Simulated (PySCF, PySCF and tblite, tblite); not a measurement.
# C₇H₆OS: a path driven as rotation about a bond, and NMR exchange

How fast is rotation about a bond in C₇H₆OS (`Oc1ccccc1C=S`), and when do the exchanging lines merge?

Programs: PySCF 2.14.0 with density-fitted response routines of our own, and tblite 0.8.0. All values are computed, except where a source is named. Atoms count from 0 throughout.

## (1) The starting structure

15 atoms, charge 0, multiplicity 1; geometry from: force field or distance geometry start.

Bonds of the start (Å): C1–C2 1.39, C1–C6 1.40, C2–C3 1.39, C2–H10 1.09, C3–C4 1.39, C3–H11 1.09, C4–C5 1.40, C4–H12 1.09, C5–C6 1.41, C5–H13 1.09, C6–C7 1.49, C7–H14 1.10, C7–S8 1.67, O0–C1 1.37, O0–H9 0.96.

## (2) GFN2-xTB relaxation, start minimum

Job settings and geometry (Å):

```
{"job": {"xc": "GFN2-xTB", "basis": "xTB", "kind": "relax"}, "charge": 0, "multiplicity": 1}
O      0.859600     2.020100     0.885900
C      0.161800     0.911000     0.486100
C     -1.112800     0.790200     1.025300
C     -1.922800    -0.293000     0.690200
C     -1.435300    -1.288800    -0.145800
C     -0.150200    -1.178800    -0.684400
C      0.672700    -0.076300    -0.367600
C      2.026300    -0.079900    -0.988000
S      3.228400     1.065900    -0.817300
H      1.730700     2.011700     0.474800
H     -1.504500     1.563900     1.685800
H     -2.927900    -0.383800     1.114400
H     -2.062300    -2.140400    -0.396400
H      0.212200    -1.965900    -1.347500
H      2.219500    -0.948100    -1.637400
```

Command:

```
$ OMP_NUM_THREADS=1 python ens_run.py task.json out
```

This one command runs the whole study; its stages follow in the order run.

The program printed:

```text
step      E/eV     max force
  0    -689.07956    2.039
  1    -689.19113    0.780
  2    -689.21669    0.405
  3    -689.24023    0.351
  4    -689.24546    0.240
  5    -689.25131    0.203
  6    -689.25469    0.164
  7    -689.25877    0.164
  8    -689.26052    0.093
  9    -689.26125    0.059
 10    -689.26156    0.049
 11    -689.26186    0.046
 12    -689.26221    0.048
 13    -689.26255    0.051
 14    -689.26280    0.036
 15    -689.26293    0.023
 16    -689.26298    0.016
 17    -689.26300    0.012
 18    -689.26300    0.009
 19    -689.26301    0.007
 20    -689.26302    0.006
 21    -689.26302    0.004
 22    -689.26303    0.004
 23    -689.26303    0.003
```

Relaxing gained 0.183 eV and moved the atoms by 0.04 Å on average (rms).

## (3) Relaxed scan, rotation

Job settings and geometry (Å):

```
{"job": {"xc": "GFN2-xTB", "basis": "xTB", "coordinate": [["t", [5, 6, 7, 8], 0.25], ["t", [5, 6, 7, 14], 0.25], ["t", [1, 6, 7, 8], 0.25], ["t", [1, 6, 7, 14], 0.25]], "kind": "drive"}, "charge": 0, "multiplicity": 1}
O      0.873839     1.987249     0.853318
C      0.174542     0.914315     0.496622
C     -1.119134     0.785435     1.014102
C     -1.906389    -0.295505     0.694572
C     -1.427025    -1.290292    -0.157970
C     -0.163100    -1.184368    -0.677859
C      0.673914    -0.090922    -0.372694
C      1.972157    -0.061056    -0.955635
S      3.145996     1.075278    -0.774805
H      1.765589     1.965874     0.427958
H     -1.472569     1.564295     1.671167
H     -2.901118    -0.374471     1.106124
H     -2.048548    -2.136693    -0.405262
H      0.217837    -1.948823    -1.339575
H      2.209593    -0.902327    -1.601976
```

The program printed:

```text
point  coordinate     E/eV
  0    -75.400     -689.23076
  1    -60.800     -689.14311
  2    -46.100     -689.01523
  3    -31.000     -688.87857
  4    -15.600     -688.77012
  5      0.000     -688.71950
  6     15.600     -688.74343
  7     31.000     -688.82440
  8     45.900     -688.91884
  9     60.700     -688.99308
 10     75.400     -689.03226
 11     90.100     -689.04255
```

The highest point is number 5, 11.8 kcal/mol above the first.

## (4) Nudged elastic band, leg 1

The job, as its differences from that of step 3:

```diff
@@ -1,2 +1,2 @@
-{"job": {"xc": "GFN2-xTB", "basis": "xTB", "coordinate": [["t", [5, 6, 7, 8], 0.25], ["t", [5, 6, 7, 14], 0.25], ["t", [1, 6, 7, 8], 0.25], ["t", [1, 6, 7, 14], 0.25]], "kind": "drive"}, "charge": 0, "multiplicity": 1}
+{"job": {"xc": "GFN2-xTB", "basis": "xTB", "kind": "neb"}, "charge": 0, "multiplicity": 1}
 O      0.873839     1.987249     0.853318
```

The program printed:

```text
image   E - E0 / eV
  0       0.0000
  1       0.1366
  2       0.4086
  3       0.5445
  4       0.4314
  5       0.2653
  6       0.2202
```

The highest point is number 3, 12.6 kcal/mol above the first.

## (5) Saddle search, leg 1

Job settings and geometry (Å):

```
{"job": {"xc": "GFN2-xTB", "basis": "xTB", "kind": "saddle"}, "charge": 0, "multiplicity": 1}
O      0.782167     2.113992     0.605649
C      0.099871     0.962139     0.373630
C     -1.175499     0.831897     0.909946
C     -1.897733    -0.329162     0.715618
C     -1.352075    -1.376389    -0.009333
C     -0.089033    -1.252175    -0.553911
C      0.643619    -0.083030    -0.381365
C      1.967565     0.065978    -0.999326
S      3.363629    -0.382094    -0.312714
H      1.692755     2.033485     0.294114
H     -1.575073     1.656316     1.478463
H     -2.885918    -0.419568     1.139225
H     -1.909090    -2.289673    -0.151061
H      0.345155    -2.061291    -1.123254
H      1.989659     0.529578    -1.985680
```

The program printed:

```text
step      E/eV     max force
  0    -688.71852   0.0498
  1    -688.71980   0.0288
  2    -688.71982   0.0017
lowest wavenumbers (cm-1): -143.6 99.8 185.4 200.3 296.7 374.6
```

Point group C1; 1 imaginary mode, 144i cm⁻¹, carried by S8, H14, C7. Steps downhill from it reached both ends.

## (6) Shieldings, start: revPBE/pcSseg-1 in dimethylsulfoxide

Job settings and geometry (Å):

```
{"job": {"kind": "nmr", "xc": "revPBE", "basis": "pcSseg-1", "solvent": "dimethylsulfoxide", "pop": false}, "charge": 0, "multiplicity": 1}
O      0.873839     1.987249     0.853318
C      0.174542     0.914315     0.496622
C     -1.119134     0.785435     1.014102
C     -1.906389    -0.295505     0.694572
C     -1.427025    -1.290292    -0.157970
C     -0.163100    -1.184368    -0.677859
C      0.673914    -0.090922    -0.372694
C      1.972157    -0.061056    -0.955635
S      3.145996     1.075278    -0.774805
H      1.765589     1.965874     0.427958
H     -1.472569     1.564295     1.671167
H     -2.901118    -0.374471     1.106124
H     -2.048548    -2.136693    -0.405262
H      0.217837    -1.948823    -1.339575
H      2.209593    -0.902327    -1.601976
```

The program printed:

```text
coarse grid: 14032 points
cycle   1  E = -743.3762853194  dE =  1.388e+00  |g| = 6.996e-01  |ddm| = 4.171e+00
cycle   2  E = -743.0619271027  dE =  3.144e-01  |g| = 1.397e+00  |ddm| = 1.965e+00
cycle   3  E = -743.4473319716  dE = -3.854e-01  |g| = 3.496e-01  |ddm| = 1.592e+00
cycle   4  E = -743.4771302185  dE = -2.980e-02  |g| = 8.754e-02  |ddm| = 4.267e-01
cycle   5  E = -743.4782293263  dE = -1.099e-03  |g| = 5.672e-02  |ddm| = 1.283e-01
cycle   6  E = -743.4790773799  dE = -8.481e-04  |g| = 1.375e-02  |ddm| = 7.069e-02
cycle   7  E = -743.4791184876  dE = -4.111e-05  |g| = 6.211e-03  |ddm| = 1.632e-02
cycle   8  E = -743.4791278175  dE = -9.330e-06  |g| = 1.189e-03  |ddm| = 5.882e-03
final grid: 133648 points
cycle   9  E = -743.5580184412  dE =  1.369e-05  |g| = 2.153e-02  |ddm| = 7.063e-02
cycle  10  E = -743.5574373101  dE =  5.811e-04  |g| = 5.174e-02  |ddm| = 7.749e-02
cycle  11  E = -743.5581291685  dE = -6.919e-04  |g| = 4.409e-03  |ddm| = 5.828e-02
cycle  12  E = -743.5581344163  dE = -5.248e-06  |g| = 1.012e-03  |ddm| = 5.134e-03
cycle  13  E = -743.5581346746  dE = -2.583e-07  |g| = 3.020e-04  |ddm| = 1.258e-03
cycle  14  E = -743.5581346963  dE = -2.172e-08  |g| = 1.172e-04  |ddm| = 4.022e-04
cycle  15  E = -743.5581346998  dE = -3.453e-09  |g| = 3.662e-05  |ddm| = 1.502e-04
cycle  16  E = -743.5581347001  dE = -2.756e-10  |g| = 1.651e-05  |ddm| = 5.227e-05
converged SCF energy = -743.5581347001

GIAO shielding tensors (ppm)
atom      isotropic    diamagn.    paramagn.     s11        s22        s33       span
  0 O      187.436     389.180    -201.744     52.608    219.557    290.142    237.533
  1 C       16.924     248.713    -231.789    -45.824     -9.548    106.146    151.970
  2 C       61.037     252.219    -191.183    -21.882     48.236    156.757    178.639
  3 C       43.022     251.842    -208.820    -60.778     18.948    170.896    231.675
  4 C       60.670     252.058    -191.388    -38.143     47.979    172.173    210.316
  5 C       44.224     250.315    -206.091    -40.689     18.331    155.030    195.719
  6 C       53.257     260.606    -207.349    -19.702      5.466    174.008    193.710
  7 C      -43.744     248.863    -292.607   -173.849    -88.627    131.244    305.093
  8 S      -98.721    1057.148   -1155.870   -920.704    -97.927    722.467   1643.170
  9 H       17.826      30.147     -12.321      4.185     13.733     35.559     31.374
 10 H       24.426      30.217      -5.791     21.476     24.173     27.630      6.154
 11 H       23.924      29.777      -5.852     21.182     23.923     26.668      5.486
 12 H       24.389      30.396      -6.007     21.491     24.936     26.742      5.251
 13 H       24.038      32.367      -8.329     20.931     23.885     27.297      6.366
 14 H       20.692      29.736      -9.044     17.422     17.462     27.191      9.769
```

Wall time 22 s (1 thread of Arm Neoverse V1, shared host); peak memory 0.77 GiB.

Key values: HOMO -5.69 eV, LUMO -3.39 eV; dipole 4.22 D.

## (7) Shieldings, saddle of leg 1: revPBE/pcSseg-1 in dimethylsulfoxide

Job settings and geometry (Å):

```
{"job": {"kind": "nmr", "xc": "revPBE", "basis": "pcSseg-1", "solvent": "dimethylsulfoxide", "pop": false}, "charge": 0, "multiplicity": 1}
O      0.768286     2.126529     0.600588
C      0.098024     0.967248     0.371924
C     -1.173457     0.828524     0.917423
C     -1.893065    -0.333499     0.723419
C     -1.350822    -1.374485    -0.012554
C     -0.090029    -1.244393    -0.562202
C      0.642253    -0.074730    -0.386603
C      1.973046     0.058497    -0.993665
S      3.350005    -0.425073    -0.292784
H      1.671349     2.069205     0.263571
H     -1.570303     1.648328     1.494499
H     -2.878085    -0.429511     1.153571
H     -1.906403    -2.287601    -0.159049
H      0.342757    -2.049070    -1.137845
H      2.016444     0.520030    -1.980292
```

The program printed:

```text
coarse grid: 14032 points
cycle   1  E = -743.3400540512  dE =  1.385e+00  |g| = 7.168e-01  |ddm| = 4.144e+00
cycle   2  E = -743.0617594150  dE =  2.783e-01  |g| = 1.334e+00  |ddm| = 2.204e+00
cycle   3  E = -743.4291265186  dE = -3.674e-01  |g| = 2.880e-01  |ddm| = 1.750e+00
cycle   4  E = -743.4469233057  dE = -1.780e-02  |g| = 1.067e-01  |ddm| = 3.795e-01
cycle   5  E = -743.4483877620  dE = -1.464e-03  |g| = 8.136e-02  |ddm| = 1.893e-01
cycle   6  E = -743.4501297216  dE = -1.742e-03  |g| = 2.188e-02  |ddm| = 8.823e-02
cycle   7  E = -743.4502342048  dE = -1.045e-04  |g| = 7.591e-03  |ddm| = 2.633e-02
cycle   8  E = -743.4502470486  dE = -1.284e-05  |g| = 2.988e-03  |ddm| = 9.854e-03
cycle   9  E = -743.4502493781  dE = -2.330e-06  |g| = 6.215e-04  |ddm| = 3.321e-03
final grid: 133648 points
cycle  10  E = -743.5308867440  dE = -4.387e-06  |g| = 1.994e-02  |ddm| = 6.686e-02
cycle  11  E = -743.5304058390  dE =  4.809e-04  |g| = 4.758e-02  |ddm| = 6.729e-02
cycle  12  E = -743.5309657434  dE = -5.599e-04  |g| = 7.834e-03  |ddm| = 5.142e-02
cycle  13  E = -743.5309826619  dE = -1.692e-05  |g| = 1.339e-03  |ddm| = 7.854e-03
cycle  14  E = -743.5309830106  dE = -3.487e-07  |g| = 4.086e-04  |ddm| = 1.642e-03
cycle  15  E = -743.5309830539  dE = -4.337e-08  |g| = 1.319e-04  |ddm| = 5.577e-04
cycle  16  E = -743.5309830583  dE = -4.317e-09  |g| = 4.257e-05  |ddm| = 1.546e-04
cycle  17  E = -743.5309830587  dE = -4.277e-10  |g| = 1.385e-05  |ddm| = 4.877e-05
converged SCF energy = -743.5309830587

GIAO shielding tensors (ppm)
atom      isotropic    diamagn.    paramagn.     s11        s22        s33       span
  0 O      197.249     388.438    -191.189    144.260    203.911    243.577     99.317
  1 C       30.767     250.116    -219.349    -42.035     15.766    118.569    160.605
  2 C       66.493     252.205    -185.712    -14.508     50.647    163.340    177.848
  3 C       51.385     251.857    -200.472    -53.654     36.462    171.346    225.000
  4 C       62.690     252.547    -189.858    -39.797     51.526    176.340    216.138
  5 C       56.749     248.165    -191.416    -37.624     42.182    165.689    203.313
  6 C       42.743     265.316    -222.573    -17.192     30.903    114.518    131.710
  7 C      -92.729     253.303    -346.032   -241.489   -179.014    142.317    383.806
  8 S     -736.546    1056.146   -1792.693  -2416.416   -484.749    691.526   3107.942
  9 H       26.568      32.642      -6.074     17.643     27.253     34.808     17.166
 10 H       24.558      30.400      -5.842     21.448     24.633     27.592      6.143
 11 H       24.091      30.160      -6.069     21.233     24.551     26.489      5.256
 12 H       24.497      30.546      -6.049     21.699     25.171     26.621      4.922
 13 H       24.660      31.933      -7.273     21.847     24.136     27.996      6.149
 14 H       18.695      28.147      -9.452     14.466     20.039     21.578      7.112
```

It took 21 s on 1 thread of Arm Neoverse V1, shared host; peak memory 0.79 GiB.

Key values: HOMO -5.54 eV, LUMO -3.55 eV; dipole 1.75 D.

## (8) Shieldings, end: revPBE/pcSseg-1 in dimethylsulfoxide

Job settings and geometry (Å):

```
{"job": {"kind": "nmr", "xc": "revPBE", "basis": "pcSseg-1", "solvent": "dimethylsulfoxide", "pop": false}, "charge": 0, "multiplicity": 1}
O      0.598030     2.257386     0.426660
C      0.046171     1.034246     0.288540
C     -1.246379     0.876691     0.784981
C     -1.895897    -0.335284     0.691879
C     -1.265194    -1.424689     0.097701
C      0.008038    -1.285270    -0.395834
C      0.699080    -0.063274    -0.318640
C      2.025081     0.041286    -0.848126
S      2.866232    -1.162113    -1.561011
H      1.491143     2.288833     0.061401
H     -1.716766     1.732843     1.242037
H     -2.896966    -0.436157     1.082631
H     -1.774651    -2.372827     0.025483
H      0.515771    -2.117093    -0.860528
H      2.532124     1.002981    -0.777754
```

The program printed:

```text
coarse grid: 14032 points
cycle   1  E = -743.3613224117  dE =  1.380e+00  |g| = 7.018e-01  |ddm| = 4.227e+00
cycle   2  E = -743.1554449713  dE =  2.059e-01  |g| = 1.237e+00  |ddm| = 1.957e+00
cycle   3  E = -743.4504237657  dE = -2.950e-01  |g| = 2.565e-01  |ddm| = 1.394e+00
cycle   4  E = -743.4656454074  dE = -1.522e-02  |g| = 6.973e-02  |ddm| = 3.483e-01
cycle   5  E = -743.4663870357  dE = -7.416e-04  |g| = 4.289e-02  |ddm| = 1.104e-01
cycle   6  E = -743.4668532817  dE = -4.662e-04  |g| = 1.217e-02  |ddm| = 5.355e-02
cycle   7  E = -743.4668844569  dE = -3.118e-05  |g| = 5.618e-03  |ddm| = 1.650e-02
cycle   8  E = -743.4668923467  dE = -7.890e-06  |g| = 1.672e-03  |ddm| = 7.715e-03
final grid: 133648 points
cycle   9  E = -743.5464803224  dE =  7.632e-06  |g| = 2.098e-02  |ddm| = 9.597e-02
cycle  10  E = -743.5459034279  dE =  5.769e-04  |g| = 5.039e-02  |ddm| = 8.136e-02
cycle  11  E = -743.5465856153  dE = -6.822e-04  |g| = 5.360e-03  |ddm| = 6.256e-02
cycle  12  E = -743.5465935166  dE = -7.901e-06  |g| = 1.082e-03  |ddm| = 6.235e-03
cycle  13  E = -743.5465937672  dE = -2.506e-07  |g| = 3.124e-04  |ddm| = 1.217e-03
cycle  14  E = -743.5465937903  dE = -2.312e-08  |g| = 1.229e-04  |ddm| = 4.649e-04
cycle  15  E = -743.5465937942  dE = -3.885e-09  |g| = 3.314e-05  |ddm| = 1.397e-04
cycle  16  E = -743.5465937945  dE = -2.553e-10  |g| = 1.249e-05  |ddm| = 4.201e-05
converged SCF energy = -743.5465937945

GIAO shielding tensors (ppm)
atom      isotropic    diamagn.    paramagn.     s11        s22        s33       span
  0 O      199.875     388.358    -188.483     99.890    214.487    285.248    185.358
  1 C       22.467     250.429    -227.962    -38.071     -5.954    111.425    149.497
  2 C       62.934     252.688    -189.755    -20.801     49.384    160.218    181.019
  3 C       40.398     252.020    -211.622    -72.833     25.568    168.459    241.292
  4 C       59.138     251.834    -192.696    -41.021     46.313    172.123    213.144
  5 C       53.655     249.816    -196.161    -57.424     42.406    175.983    233.408
  6 C       53.150     260.140    -206.990     -7.482      5.314    161.618    169.101
  7 C      -37.847     250.192    -288.040   -179.020    -84.125    149.604    328.624
  8 S     -299.756    1056.409   -1356.164  -1557.724   -167.808    826.265   2383.989
  9 H       23.922      33.132      -9.210     15.151     22.817     33.799     18.648
 10 H       24.460      30.401      -5.941     21.459     24.128     27.794      6.334
 11 H       23.790      29.924      -6.133     21.435     23.070     26.865      5.431
 12 H       24.481      30.363      -5.883     21.508     24.728     27.206      5.698
 13 H       23.228      31.920      -8.692     17.911     24.046     27.728      9.817
 14 H       20.177      30.670     -10.493     15.794     16.794     27.945     12.151
```

Wall time 21 s (1 thread of Arm Neoverse V1, shared host); peak memory 0.78 GiB.

Key values: HOMO -5.31 eV, LUMO -3.42 eV; dipole 3.75 D.

## (9) Kinetics and line shapes

Job settings and geometry (Å):

```
{"job": {"smiles": "Oc1ccccc1C=S", "charge": 0, "mult": 1, "motion": "rotation", "what": "aryl carbonyl or vinyl", "atoms": [6, 7], "drives": [{"terms": [["t", [5, 6, 7, 8], 0.25], ["t", [5, 6, 7, 14], 0.25], ["t", [1, 6, 7, 8], 0.25], ["t", [1, 6, 7, 14], 0.25]], "by": 180, "n": 12}], "study": "path", "level": {"kind": "nmr", "xc": "revPBE", "basis": "pcSseg-1", "solvent": "dimethylsulfoxide"}, "fields": [60, 300, 700], "first": 1, "seed": 577, "kind": "path"}, "charge": 0, "multiplicity": 1}
O      0.873839     1.987249     0.853318
C      0.174542     0.914315     0.496622
C     -1.119134     0.785435     1.014102
C     -1.906389    -0.295505     0.694572
C     -1.427025    -1.290292    -0.157970
C     -0.163100    -1.184368    -0.677859
C      0.673914    -0.090922    -0.372694
C      1.972157    -0.061056    -0.955635
S      3.145996     1.075278    -0.774805
H      1.765589     1.965874     0.427958
H     -1.472569     1.564295     1.671167
H     -2.901118    -0.374471     1.106124
H     -2.048548    -2.136693    -0.405262
H      0.217837    -1.948823    -1.339575
H      2.209593    -0.902327    -1.601976
```

The program printed:

```text
stationary points (kcal/mol above the start)
  n  kind          group   xTB      DFT    lowest mode
  0  minimum      Cs       0.00     0.00      90.5
  1  saddle       C1      12.53    17.45    -143.6
  2  minimum      Cs       5.08     7.60      71.1

GFN2-xTB energies: T/K, barrier G, reaction G (kcal/mol), k forward, k back (1/s)
 150.00    12.00     4.85   2.04e-05        236
 200.00    12.00     4.77      0.637   1.04e+05
 250.00    12.01     4.69        331   4.14e+06
 298.15    12.02     4.60   1.92e+04   4.54e+07
 350.00    12.04     4.51   4.45e+05   2.91e+08
 400.00    12.06     4.41   4.31e+06   1.11e+09
 500.00    12.12     4.23   1.05e+08   7.42e+09

revPBE/pcSseg-1 + D3(BJ), IEF-PCM dimethylsulfoxide energies: T/K, barrier G, reaction G (kcal/mol), k forward, k back (1/s)
 150.00    16.92     7.37   1.39e-12      0.077
 200.00    16.92     7.30   2.69e-06        253
 250.00    16.93     7.21     0.0166   3.35e+04
 298.15    16.94     7.13       4.78      8e+05
 350.00    16.95     7.03        378   9.31e+06
 400.00    16.98     6.94   8.86e+03   5.48e+07
 500.00    17.04     6.75   7.46e+05   6.67e+08
```

Barriers by level (kcal/mol; entropies in cal/(mol K)). Zero-point and thermal terms come from xTB in every row. ΔG‡ leaves symmetry out; the rate counts equivalent paths (a factor of 2); effective ΔG‡, where given, is the barrier that would give that rate by Eyring's equation alone:

```csv
level,ΔE‡,with zero-point,ΔH‡,ΔS‡,ΔG‡ (298 K),ΔE of reaction,k at 298 K (1/s),effective ΔG‡
GFN2-xTB,12.53,12.01,11.91,-0.4,12.02,5.08,1.9e+04,11.61
"revPBE/pcSseg-1 + D3(BJ), IEF-PCM dimethylsulfoxide",17.44,16.93,16.83,-0.4,16.94,7.60,4.8,16.53
```

Sites that the driver pairs across this motion, and where their lines would merge (no couplings; faster rotations or exchange between molecules can average them sooner):

```csv
nucleus,sites: shielding (ppm),proton frequency (MHz),spread (Hz),coalescence (K),lines at 298 K
1H,H9: 17.83; H9 (end): 23.92,700,4267,not given,–
13C,C5: 44.2; C5 (end): 53.7,700,1660,not given,–
17O,O0: 187.4; O0 (end): 199.9,700,1181,not given,–
13C,C7: -43.7; C7 (end): -37.8,700,1038,not given,–
13C,C1: 16.9; C1 (end): 22.5,700,976,not given,–
1H,H13: 24.04; H13 (end): 23.23,700,567,not given,–
13C,C3: 43.0; C3 (end): 40.4,700,462,not given,–
1H,H14: 20.69; H14 (end): 20.18,700,360,not given,–
```

A dash: the driver gave no coalescence for this row (it judged the minor form too scarce).

Rows that set an atom against itself at the end compare its shielding in the two forms.

Lines of quadrupolar nuclei are broad, so their coalescence could hardly be seen.

## (10) Summary of results

| quantity | value |
| --- | --- |
| barrier (revPBE/pcSseg-1 + D3(BJ), IEF-PCM dimethylsulfoxide) | ΔE‡ 17.4, ΔG‡(298 K) 16.9 kcal/mol |
| barrier (GFN2-xTB) | ΔE‡ 12.5 kcal/mol |
| rate at 298 K | 4.8 s⁻¹ |
| end of the path | 7.6 kcal/mol from the start |

In words: The barrier is 17.4 kcal/mol at the DFT level (xTB: 12.5); with thermal terms and the count of paths the DFT value gives a rate of 4.8 s⁻¹ at 298 K. An error of 1.4 kcal/mol changes that rate tenfold.
